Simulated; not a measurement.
# NbW: the cost of one run

Computed with an electronic-structure code (DFT PBEsol, scalar-relativistic, plane waves, PAW, unless a step's input says otherwise).

## 1. The starting structure

Symmetry: Cmmm, No. 65, orthorhombic system. The conventional cell has a = 3.235 Å, b = 4.547 Å, c = 4.598 Å, α = 90.00°, β = 90.00°, γ = 90.00°. Nb (site symmetry mmm) is surrounded by 4 Nb at 2.79 Å and 4 W at 2.81 Å. W (site symmetry mmm) is surrounded by 4 W at 2.79 Å and 4 Nb at 2.81 Å.

Coordinates:

```
Nb W
1.0
     1.61743   -2.27363    0.00000
     1.61743    2.27363    0.00000
     0.00000    0.00000    4.59849
Nb W
1 1
Cartesian
  0.0000 0.0000 0.0000
  1.6174 0.0000 2.2992
```

The structure comes from the Materials Project (structure only).

## 2. Probe: one point at the start

input.yaml reads:

```yaml
crystal:
  lattice:
    - [1.61742925, -2.2736268592, 0.0]
    - [1.61742925, 2.2736268592, 0.0]
    - [0.0, 0.0, 4.5984946638]
  atoms:
    - { symbol: Nb, position: [0.0, 0.0, 0.0] }
    - { symbol: W, position: [0.5, 0.5, 0.5] }
basis:
  ecutwfc: 420
kpoints:
  mp_grid: { grid: [6, 6, 4] }
hamiltonian:
  xc: pbesol
scf:
  occupations: { method: gaussian, width: 0.1 }
output:
  forces: true
  stress: true
  eigenvalues: true
```

Run with:

```
> dft run input.yaml --threads 1 --pin off --max-ram 1228MiB --backend cpu --events-out ev --progress --plain --runs-dir out
```

What time and memory should one allow on 1 thread of an Arm CPU, shared host?

About 2.8 s, with a peak of 0.32 GiB.
